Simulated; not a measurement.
# TaMn2B4: a trial structure relaxed, part 3 of 3

Aim: relax a trial structure of TaMn2B4 and see where it ends.

DFT PBE, scalar-relativistic, plane waves, PAW.

## (4) Final relaxation

The end of the coarse run is made exact in the group found at a tolerance of 0.06 Å and reduced to its primitive cell.

Input file input.yaml:

```yaml
crystal:
  lattice:
    - [3.3613200816, 0.0, 0.0]
    - [-1.6806600408, 2.9109885809, 0.0]
    - [0.0, 0.0, 9.1646334049]
  atoms:
    - { symbol: Ta, position: [0.0, 0.0, 0.0], spin: -0.43 }
    - { symbol: Mn, position: [0.0, 0.0, 0.7306283835], spin: 3.15 }
    - { symbol: Mn, position: [0.0, 0.0, 0.2693716165], spin: 3.15 }
    - { symbol: B, position: [0.5, 0.0, 0.5] }
    - { symbol: B, position: [0.0, 0.5, 0.5] }
    - { symbol: B, position: [0.5, 0.5, 0.5] }
    - { symbol: B, position: [0.0, 0.0, 0.5] }
basis:
  ecutwfc: 420
kpoints:
  mp_grid: { grid: [12, 12, 4] }
hamiltonian:
  xc: pbe
scf:
  occupations: { method: gaussian, width: 0.1 }
output:
  forces: true
  stress: true
  eigenvalues: true
  populations: true
magnetization:
  spin_polarized: true
relax:
  adjacent_minimum: "off"
  f_tol: 0.01
  max_steps: 80
  cell: { stress_tol: 0.05 }
```

On the command line:

```bash
$ dft run input.yaml --threads 1 --pin off --max-ram 2560MiB --backend cpu --events-out ev --progress --plain --runs-dir out
```

The program printed:

```text
Warning: RAYON_NUM_THREADS=1 ignored (pool sized by the plan → 1); use --threads N
Engine: dft, x86_64-unknown-linux-gnu
Pseudopotentials: kind: paw
Pseudopotential: Ta, paw, valence charge 13, recommended cutoff 420 eV (normal), Ta.paw
Pseudopotential: Mn, paw, valence charge 15, recommended cutoff 420 eV (normal), Mn.paw
Pseudopotential: B, paw, valence charge 3, recommended cutoff 420 eV (normal), B.paw
Functional definition: PBE
  parameter kappa = 0.804
  parameter beta = 0.06672455060314922
  exchange = pbe_x(kappa = kappa, mu = beta*pi^2/3)
  correlation = pbe_c(beta = beta)
Crystal: 7 atoms, lattice volume = 89.674 Å³
Basis set: ecut = 420 eV, 1759 PW (Γ), exchange–correlation on 48×48×128 points (8 copies of the dense FFT grid, shifted against one another)
Bands: 38, of which v1, the nominal top of the filled ones, is band 28 counted from 1 (27 counted from 0)
Symmetry: 24 space group operations
Space group: P6/mmm (ITA 191), of the structure as read, at distance tolerance 4.5e-5 Å
Magnetic group: BNS 191.233 (UNI 1463), of the structure as read, at distance tolerance 4.5e-5 Å
k-points: 57 of 576
Non-local potential: Ta, projectors of the file, l = 0: 3, l = 1: 2, l = 2: 2, l = 3: 1
Non-local potential: Mn, projectors of the file, l = 0: 3, l = 1: 2, l = 2: 3, l = 3: 1
Non-local potential: B, projectors of the file, l = 0: 2, l = 1: 2, l = 2: 1
PAW form: soft (Blöchl's): semilocal exchange-correlation on the pseudo side does not see the compensation charge
PAW one-centre angular grid: Ta, 590 points (default); XC on 64 Gauss nodes
PAW one-centre angular grid: Mn, 590 points (default); XC on 64 Gauss nodes
PAW one-centre angular grid: B, 110 points (default); XC on 64 Gauss nodes
Initial density: superposition of atomic densities (chi_scale 0.1, normalization cell)
Starting moments: Σ|m| = 6.73 μB on 3 of 7 sites
Initial wavefunctions: pseudopotential atomic-orbital guess
Functional: x = pbe(κ = 0.804, μ = 0.2195149727645171), c = pbe(β = 0.06672455060314922)
SCF iter   1: F=—  HF=-18350.167382 eV  |F-HF|=—  |Δ(HF+E_count)|=         —  Δρ=5.95e-2 (↑4.72e-2 ↓5.95e-2)  dr2=5.66e1  dr2_m=3.10e-1  M=5.906 μB ∫|m|=7.309 μB  β_m=0.30  ethr=3.10e-3  ⟨swp⟩=6.0  Hψ=17045  notcnv=0
Mixer restart at iter 1: flushing history
preconditioner: auto → Kerker (q_TF=auto, 2.515 Å⁻¹)  [metal: Δε(μ)=0.006 eV  Ē_g=7.596 eV  σ=0.100 eV  W_gap=0.03  n_scr=24 (ndim 8)  ℏωp=21.8 eV  f_vac=0.000  D(μ)=5.09/eV (n_scr^D=50)]
spin=Collinear: Kerker preconditioning applied to the charge; magnetization (m = ρ↑ − ρ↓) channel mixes plain (no charge-response kernel on spin).
SCF iter   2: F=—  HF=-18346.367599 eV  |F-HF|=—  |Δ(HF+E_count)|=    3.80e0  Δρ=3.55e-2 (↑3.55e-2 ↓3.53e-2)  dr2=2.01e1  dr2_m=2.44e-1  M=5.712 μB ∫|m|=7.497 μB  β_m=0.49  ethr=3.10e-3  ⟨swp⟩=2.6  Hψ=7578  notcnv=0  defer=308
SCF iter   3: F=—  HF=-18345.427677 eV  |F-HF|=—  |Δ(HF+E_count)|=   9.40e-1  Δρ=8.36e-3 (↑8.26e-3 ↓8.36e-3)  dr2=2.69e-1  dr2_m=9.90e-3  M=5.643 μB ∫|m|=7.527 μB  β_m=0.50  ethr=3.10e-3  ⟨swp⟩=3.3  Hψ=8578  notcnv=0  defer=325
SCF iter   4: F=—  HF=-18345.603502 eV  |F-HF|=—  |Δ(HF+E_count)|=         —  Δρ=6.99e-3 (↑6.99e-3 ↓6.60e-3)  dr2=2.39e-1  dr2_m=7.55e-3  M=5.581 μB ∫|m|=7.680 μB  β_m=0.50  ethr=4.88e-4  ⟨swp⟩=2.4  Hψ=6197  notcnv=0  defer=319
SCF iter   5: F=—  HF=-18345.701736 eV  |F-HF|=—  |Δ(HF+E_count)|=   9.82e-2  Δρ=4.38e-3 (↑3.58e-3 ↓4.38e-3)  dr2=1.14e-1  dr2_m=2.33e-3  M=5.545 μB ∫|m|=7.692 μB  β_m=0.75  ethr=4.35e-4  ⟨swp⟩=2.0  Hψ=5473  notcnv=0  defer=319
SCF iter   6: F=—  HF=-18345.713446 eV  |F-HF|=—  |Δ(HF+E_count)|=   1.17e-2  Δρ=2.29e-3 (↑2.29e-3 ↓1.37e-3)  dr2=1.04e-2  dr2_m=3.77e-4  M=5.496 μB ∫|m|=7.716 μB  β_m=0.87  ethr=2.07e-4  ⟨swp⟩=2.0  Hψ=6696  notcnv=0  defer=324
SCF iter   7: F=—  HF=-18345.716825 eV  |F-HF|=—  |Δ(HF+E_count)|=   3.38e-3  Δρ=3.10e-4 (↑2.84e-4 ↓3.10e-4)  dr2=1.07e-3  dr2_m=6.79e-6  M=5.496 μB ∫|m|=7.722 μB  β_m=0.94  ethr=1.89e-5  ⟨swp⟩=2.2  Hψ=6609  notcnv=0  defer=310
SCF iter   8: F=—  HF=-18345.716768 eV  |F-HF|=—  |Δ(HF+E_count)|=   5.70e-5  Δρ=2.00e-4 (↑2.00e-4 ↓9.50e-5)  dr2=8.95e-5  dr2_m=3.37e-6  M=5.497 μB ∫|m|=7.721 μB  β_m=0.97  ethr=1.95e-6  ⟨swp⟩=2.0  Hψ=5098  notcnv=0  defer=310
SCF iter   9: F=—  HF=-18345.716798 eV  |F-HF|=—  |Δ(HF+E_count)|=   2.97e-5  Δρ=8.22e-5 (↑7.22e-5 ↓8.22e-5)  dr2=6.55e-5  dr2_m=1.71e-7  M=5.498 μB ∫|m|=7.721 μB  β_m=0.98  ethr=1.63e-7  ⟨swp⟩=2.0  Hψ=5552  notcnv=0  defer=310
SCF iter  10: F=—  HF=-18345.716796 eV  |F-HF|=—  |Δ(HF+E_count)|=   1.99e-6  Δρ=2.30e-5 (↑1.61e-5 ↓2.30e-5)  dr2=7.52e-7  dr2_m=1.84e-7  M=5.497 μB ∫|m|=7.721 μB  β_m=0.99  ethr=1.19e-7  ⟨swp⟩=2.0  Hψ=5070  notcnv=0  defer=310
SCF iter  11: F=—  HF=-18345.716796 eV  |F-HF|=—  |Δ(HF+E_count)|=   3.81e-7  Δρ=2.32e-5 (↑1.34e-5 ↓2.32e-5)  dr2=1.40e-6  dr2_m=2.53e-8  M=5.497 μB ∫|m|=7.721 μB  β_m=0.99  ethr=1.37e-9  ⟨swp⟩=2.3  Hψ=6364  notcnv=0  defer=310
SCF iter  12: F=—  HF=-18345.716796 eV  |F-HF|=—  |Δ(HF+E_count)|=   1.80e-7  Δρ=4.31e-6 (↑1.77e-6 ↓4.31e-6)  dr2=4.12e-8  dr2_m=1.80e-9  M=5.497 μB ∫|m|=7.721 μB  β_m=1.00  ethr=1.37e-9  ⟨swp⟩=2.0  Hψ=5534  notcnv=0  defer=310
SCF iter  13: F=-18345.716796 eV  HF=-18345.716796 eV  |F-HF|=1.37e-8  |Δ(HF+E_count)|=   4.77e-9  Δρ=1.32e-6 (↑6.33e-7 ↓1.32e-6)  dr2=1.44e-8  dr2_m=1.99e-10  M=5.497 μB ∫|m|=7.721 μB  ethr=7.49e-11  ⟨swp⟩=9.4  Hψ=19130  notcnv=0
SCF 1 converged in 13 iterations: F = -18345.716796 eV  dr2 = 1.44e-8
relax step   1: F+E_penalty+E_count = -18345.71679621 eV  Δ(F+E_penalty+E_count) = +0.000e0 eV  max|allowed force component| = 5.747e-2 eV/Å  Δτ_max = 0.0000 Å  P = -0.311 GPa  Ω = 89.674 Å³  (13 SCF iters, dr2 threshold 1.00e-7 eV, accepted)
[... 16 lines left out ...]
relax step   2: F+E_penalty+E_count = -18345.71743964 eV  Δ(F+E_penalty+E_count) = -6.434e-4 eV  max|allowed force component| = 3.813e-2 eV/Å  Δτ_max = 0.0031 Å  P = -0.135 GPa  Ω = 89.526 Å³  energy of the carried Pulay correction = +1.588e-4 eV  (9 SCF iters, dr2 threshold 4.18e-7 eV, accepted)
[... 14 lines left out ...]
relax step   3: F+E_penalty+E_count = -18345.71788894 eV  Δ(F+E_penalty+E_count) = -4.493e-4 eV  max|allowed force component| = 1.383e-3 eV/Å  Δτ_max = 0.0059 Å  P = -0.004 GPa  Ω = 89.429 Å³  energy of the carried Pulay correction = +2.629e-4 eV  (10 SCF iters, dr2 threshold 1.26e-7 eV, accepted)
[... 14 lines left out ...]
relax step   4: F+E_penalty+E_count = -18345.71789917 eV  Δ(F+E_penalty+E_count) = -1.023e-5 eV  max|allowed force component| = 1.344e-3 eV/Å  Δτ_max = 0.0002 Å  P = +0.016 GPa  Ω = 89.430 Å³  energy of the carried Pulay correction = +2.623e-4 eV  (10 SCF iters, dr2 threshold 8.90e-9 eV, accepted)
[... 13 lines left out ...]
relax step   5: F+E_penalty+E_count = -18345.71757827 eV  Δ(F+E_penalty+E_count) = +3.209e-4 eV  max|allowed force component| = 1.348e-3 eV/Å  Δτ_max = 0.0000 Å  P = +0.013 GPa  Ω = 89.430 Å³  stress off target by 2.50e-2 GPa  SCF on the basis re-selected at this cell (its energy is not comparable with the rows above)  (9 SCF iters)
basis re-selected at this cell: Δ(F+E_penalty+E_count) = +3.209e-4 eV, ΔP = -0.004 GPa vs the last step (what re-selecting the basis moved, of the pressure what is left beyond the Pulay correction that the steps carried, after the strain that the cell walked since its last selection, with what the two solves' SCF thresholds leave and, on support functions, any second-order correction that the steps lacked; it is no measure of the basis error at this ecutwfc). This SCF's stress stands 2.50e-2 GPa from its target on what of the cell is left free (relax.cell.stress_tol is 5.00e-2 GPa) and its largest allowed force component is 1.35e-3 eV/Å (relax.f_tol is 1.00e-2 eV/Å): within both
SCF converged after 9 iterations
Magnetization: 5.4970 μB (30.2485 up, 24.7515 down)
Absolute magnetization: 7.7162 μB (∫|ρ↑−ρ↓|, with the PAW one-centre terms)
Spin contamination: 0.8220 ħ² per cell (⟨S²⟩ above its minimum at these occupations)
Per-site moments (μB) at R_I (Å): [(-0.421975891160143, 1.0147485924137585), (2.8571877855117567, 0.8757765347319479), (2.857187785511757, 0.8757765347319482), (-0.015060867994233748, 0.6922702315140228), (-0.015060867994233678, 0.6922702315140228), (-0.015060867994233524, 0.6922702315140228), (-0.05384190833169009, 0.6922702315140229)]
Free energy (F): -18345.717578 eV
Harris-Foulkes:  -18345.717578 eV  (|F-HF|=1.09e-11)
Internal energy: -18345.697571 eV  (E = F + TS)
E sigma→0 (E₀):  -18345.707574 eV
Entropy (-TS):   -0.020008 eV (-2.858 meV/atom)
Fermi energy:    11.807631 eV
--- Per-component energies (eV) ---
  E_band       = -743.204162
  E_kinetic    = 1180.353384
  E_local      = -5695.006446  (includes V_loc(G=0)·N_el)
  E_nonlocal   = 555.027795
  E_hartree    = 2297.743520
  E_xc         = -570.662826
  E_vxc        = -642.472735  (∫ρ·V_xc dr)
  E_paw        = -11320.694634  (= ΣΔE_a)
  E_vpaw       = -736.593206  (= ΣTr[D̂ρ^β])
  E_aug_tail   = 0.000102  (compensation charges beyond the density's cutoff)
  E_ewald      = -4792.458466
  E_smearing   = -0.020008  (= −TS)
  E_closure    = 0.000000  (closes the sum)
  Σ components = -18345.717578   (vs F -18345.717578, Δ=0.00e0)
--- Forces (eV/Å), atoms counted from 1 ---
  atom   1  Ta     0.00000000     0.00000000     0.00000000
  atom   2  Mn     0.00000000     0.00000000     0.00134762
  atom   3  Mn     0.00000000    -0.00000000    -0.00134762
  atom   4  B      0.00000000     0.00000000     0.00000000
  atom   5  B     -0.00000000    -0.00000000     0.00000000
  atom   6  B     -0.00000000    -0.00000000     0.00000000
  atom   7  B      0.00000000     0.00000000     0.00000000
  max |Σ_I F_I| component: 5.78e-19 eV/Å
--- Stress (GPa, compression-positive) ---
        0.024999       0.000000      -0.000000
        0.000000       0.024999      -0.000000
       -0.000000      -0.000000      -0.012061
  P = ⅓ Tr σ = 0.0126 GPa (0.126 kbar)
--- Band table (eV; the first three rows and the last of 114) ---
  k-point 0 ↑: bands = ["-69.0040", "-69.0039", "-56.2896", "-37.8161", "-37.8161", "-37.8161", "-37.8161", "-37.6782", "-37.6733", "-22.6419", "-22.5967", "-22.5967", "-6.2375", "1.9767", "2.2209", "2.2209", "2.3997", "6.1708", "8.2728", "8.3510", "9.3903", "9.3903", "9.4968", "9.4968", "9.5561", "9.5561", "9.5919", "10.0695", "10.0695", "10.4089", "12.7637", "12.7637", "12.8141", "13.1712", "13.1712", "14.5811", "14.5811", "15.1954"]
[... 3 lines left out ...]
--- Relaxed structure (4 steps of the walk, 4 accepted, 1 SCFs on fresh bases) ---
  F+E_penalty+E_count = -18345.71757827 eV   max|allowed force component| = 1.348e-3 eV/Å   (the final SCF, on the basis selected at the relaxed cell)
  cell:  # Å, volume = 89.4299 Å³
    - [3.3564617285528384, 0.0, 0.0]
    - [-1.6782308642764192, 2.906781123756987, 0.0]
    - [0.0, 0.0, 9.16618243464585]
  atoms:
    - { symbol: Ta, position: [3.731241283705825e-36, 3.753535806413769e-36, 0.0] }
    - { symbol: Mn, position: [-1.2920507551055285e-36, -1.0706807054360586e-36, 0.7316225587686807] }
    - { symbol: Mn, position: [-5.2053195809818344e-36, 6.5225376308173705e-37, 0.26837744123131924] }
    - { symbol: B, position: [0.5, -1.8460012162690666e-36, 0.5] }
    - { symbol: B, position: [-2.7755575615628914e-17, 0.49999999999999994, 0.5] }
    - { symbol: B, position: [0.5, 0.49999999999999994, 0.5] }
    - { symbol: B, position: [1.0615214979456208e-36, 6.52253763081737e-37, 0.5] }
--- Löwdin populations: 7 sites ---
  site symbol       q [e]    m [muB]
     0     Ta     12.9869    -0.9109
     1     Mn     14.4910     3.3640
     2     Mn     14.4910     3.3640
     3      B      3.0737    -0.0607
     4      B      3.0737    -0.0607
     5      B      3.0737    -0.0607
     6      B      3.2402    -0.0922
  spilling = 0.010357 (of n_electrons = 55.000000)
```

Wall time 2.4 min (1 thread of Intel Xeon at 2.70GHz, shared host); peak memory 0.64 GiB.

Relaxation path:

| step | E - E(step 1) (eV/cell) | largest force component (eV/Å) | pressure (GPa) | volume (Å³) |
| --- | --- | --- | --- | --- |
| 1 | 0.0000 | 0.0575 | -0.31 | 89.67 |
| 2 | -0.0006 | 0.0381 | -0.13 | 89.53 |
| 3 | -0.0011 | 0.0014 | 0.00 | 89.43 |
| 4 | -0.0011 | 0.0013 | 0.02 | 89.43 |
| 5 | -0.0008 | 0.0013 | 0.01 | 89.43 |

Step 1 is the start. Step 5 repeats the geometry before it on a plane-wave basis chosen anew for that cell, so its energy need not be comparable with the rows above.

|  | before | after | change |
| --- | --- | --- | --- |
| a (Å) | 3.361 | 3.356 | -0.1 % |
| b (Å) | 3.361 | 3.356 | -0.1 % |
| c (Å) | 9.165 | 9.166 | 0.0 % |
| volume (Å³/atom) | 12.81 | 12.78 | -0.3 % |
| shortest distance (Å) | 1.681 | 1.678 | -0.1 % |
| space group (0.01 Å) | P6/mmm | P6/mmm | same |

Forces and stress were held to the start's 24 operations: a distortion of lower symmetry was not tested.

Per atom:

| atom | moment in the atom's sphere (μB) | Löwdin electrons |
| --- | --- | --- |
| Ta1 | -0.42 | 12.99 |
| Mn2 | 2.86 | 14.49 |
| Mn3 | 2.86 | 14.49 |
| B4 | -0.02 | 3.07 |
| B5 | -0.02 | 3.07 |
| B6 | -0.02 | 3.07 |
| B7 | -0.05 | 3.24 |

The Löwdin counts miss 0.57 of the 55 electrons, which the atomic orbitals do not span, so they are no charges.

## (5) The same system, input altered

Edit input.yaml of step 4 so:

```diff
@@ -21,7 +21,8 @@
   occupations: { method: gaussian, width: 0.1 }
+  convergence: { dr2_threshold: 1.0e-14 }
+  max_iter: 50
 output:
   forces: true
+  eigenvalues: true
   stress: true
-  eigenvalues: true
-  populations: true
 magnetization:
```

On the command line:

```bash
$ dft run input.yaml --threads 1 --pin off --max-ram 2560MiB --backend cpu --events-out ev --progress --plain --runs-dir out
```

The program printed (excerpt; [...] marks lines left out):

```text
Warning: RAYON_NUM_THREADS=1 ignored (pool sized by the plan → 1); use --threads N
[...]
[... 5 set-up lines as earlier in the session ...]
[...]
Crystal: 7 atoms, lattice volume = 89.674 Å³
[...]
    - { symbol: Mn, position: [-9.038620518122826e-37, -1.0829873802111859e-36, 0.7316180687368429] }
    - { symbol: Mn, position: [9.789957506286366e-37, 2.9536019460305088e-37, 0.2683819312631572] }
    - { symbol: B, position: [0.5, -2.4613349550254233e-36, 0.5000000000000001] }
    - { symbol: B, position: [5.551115123125783e-17, 0.5000000000000001, 0.5000000000000001] }
    - { symbol: B, position: [0.5, 0.5000000000000001, 0.5000000000000001] }
    - { symbol: B, position: [1.9575349906350656e-36, 8.220858749784913e-36, 0.5000000000000001] }
```

Run time: 3.5 min. Hardware: 1 thread of Intel Xeon at 2.70GHz, shared host; peak memory 0.62 GiB.

## (6) Checking the result

The program finished normally. Convergence says nothing about whether the input makes sense.

The suspect setting: scf.convergence.dr2_threshold is 1.0e-14. What could go wrong: threshold needlessly tight. Here it did no harm, as the sound run's energy shows (within 1 meV an atom).

To undo it: delete scf.convergence.dr2_threshold (the default then holds).

| run | ending | energy change | pressure (GPa) | gap (eV) | abs. moment (μB) | force (eV/Å) | cycles | time |
| --- | --- | --- | --- | --- | --- | --- | --- | --- |
| step 4 | converged | 0 | 0.0 | 0.00 | 7.72 | 0.00 | - | 2.4 min |
| altered | converged | 0.0 meV/atom | 0.0 | 0.00 | 7.72 | 0.00 | - | 3.5 min |

With the changed convergence setting the energy agrees within 0.5 meV/atom. Cost: 3.5 min against 2.4 min.

## (7) Results

This closing draws on all 3 parts. Changes of volume or cell count from the first structure of part 1.

```
                              quantity                                                                       value
symmetry at the end (tolerance 0.05 Å)                                                space group P6/mmm (No. 191)
                     conventional cell  a = 3.356 Å, b = 3.356 Å, c = 9.166 Å, α = 90.00°, β = 90.00°, γ = 120.00°
                                volume                                                               12.78 Å³/atom
              energy over the elements                                                               +1.13 eV/atom
                       gap on the mesh                                                                none (metal)
                          total moment                                                                5.50 μB/cell
```

**Reading.** The space group P6/mmm (No. 191) is kept, and the volume per atom grows by 6.7 % from the first guess. The formation energy is positive, so the separate elements lie lower. No finished test with a distortion of lower symmetry is shown, so the end may be a saddle point. The runs treat Ta without spin-orbit coupling. Where forces pass 15 eV/Å atoms stand far too close, the PAW spheres overlap strongly and those numbers are rough. Other magnetic orders were not searched.
